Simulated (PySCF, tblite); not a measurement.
# BrH9O2Si5: geometry, infrared bands and NMR shifts

Wanted: the infrared bands and NMR shifts of BrH9O2Si5 (`Br[Si@@H]1O[SiH2]O[SiH2][SiH2][SiH2]1`), by calculation.

Programs: tblite 0.8.0 and PySCF 2.14.0, with density-fitted response routines of our own. Each step states its level of theory. These are calculated values for one molecule in the gas phase, unless marked as measured. Atoms are numbered from 0 throughout.

### Step 1. The starting structure

17 atoms, charge 0, multiplicity 1; geometry from: force field or distance geometry start.

Bonds of the start (Å): Br0–Si1 2.26, Si1–O2 1.71, O2–Si3 1.74, Si3–O4 1.71, O4–Si5 1.73, Si5–Si6 2.23, Si6–Si7 2.22, Si7–Si1 2.22, Si1–H8 1.47, Si3–H9 1.45, Si3–H10 1.46, Si5–H11 1.46, Si5–H12 1.48, Si6–H13 1.48, Si6–H14 1.48, Si7–H15 1.47, Si7–H16 1.48.

### Step 2. Relaxing the molecule with GFN2-xTB

Job settings and geometry (Å):

```
{"job": {"kind": "relax", "xc": "GFN2-xTB", "basis": "xTB"}, "charge": 0, "multiplicity": 1}
Br     4.131300     0.130400    -0.557200
Si     1.882800     0.194200    -0.362800
O      1.383200     1.042000     1.040000
Si     0.147600     2.142000     0.494800
O     -1.384200     1.509500     0.931700
Si    -2.001200     0.407800    -0.244600
Si    -1.179600    -1.635100     0.075300
Si     0.973800    -1.825500    -0.425300
H      1.380600     0.920200    -1.535600
H      0.365600     3.479500     1.023500
H      0.200300     2.173700    -0.968700
H     -1.760300     0.899800    -1.596000
H     -3.453800     0.307400     0.037500
H     -1.915700    -2.543700    -0.829300
H     -1.438700    -2.126200     1.447000
H      1.605300    -2.776300     0.494800
H      1.056100    -2.287600    -1.826700
```

Run with:

```sh
$ OMP_NUM_THREADS=1 python probes_run.py task.json out
```

The driver reads the jobs from task.json and runs them one after another.

**Question.** This job is followed by: GFN2-xTB harmonic vibrations, gas phase; GIAO PBE0/pcSseg-1 NMR shielding, non-relativistic, gas phase. What will the session give for the following? strongest single infrared mode (GFN2-xTB); zero-point energy (GFN2-xTB); 1H shifts against TMS (PBE0/pcSseg-1); 79Br shifts against HBr (PBE0/pcSseg-1); 29Si shifts against TMS (PBE0/pcSseg-1); 17O shifts against H2O (PBE0/pcSseg-1).

As calculated:

```
                                 quantity                                                     value
strongest single infrared mode (GFN2-xTB)                                      736 cm⁻¹, 652 km/mol
             zero-point energy (GFN2-xTB)                                             53.3 kcal/mol
    1H shifts against TMS (PBE0/pcSseg-1)  6.73, 5.91, 5.81, 5.00, 4.79, 3.93, 3.77, 3.66, 3.51 ppm
  79Br shifts against HBr (PBE0/pcSseg-1)                                                   129 ppm
  29Si shifts against TMS (PBE0/pcSseg-1)                     9.8, -26.7, -48.9, -115.4, -125.3 ppm
   17O shifts against H2O (PBE0/pcSseg-1)                                           108.8, 47.0 ppm
```

What this shows: Relaxing lowered the energy by 2.121 eV in 196 steps; the close pair that moved most is O2–Si3, from 1.742 to 1.618 Å. No mode is imaginary among the 45: a minimum at this level. The strongest single mode, at 736 cm⁻¹, has its largest shares on H8, H11 and H12 (the list is cut at 3 atoms). GFN2-xTB is a fitted tight-binding method: band positions and strengths are rough. Its intensities can rank the bands wrongly. At PBE0/pcSseg-1: Shielding is most anisotropic at Br0 (span 657 ppm, paramagnetic term -634 ppm). Spin-orbit coupling is left out, which matters for shieldings and couplings at and beside the heavy atoms.

Wall time with 17 atoms in the input: PBE0/pcSseg-1 NMR shielding in PySCF, 64 s, on one thread of Arm Neoverse V2. Time covers all that its run computed. The hosts were shared, so times are rough.
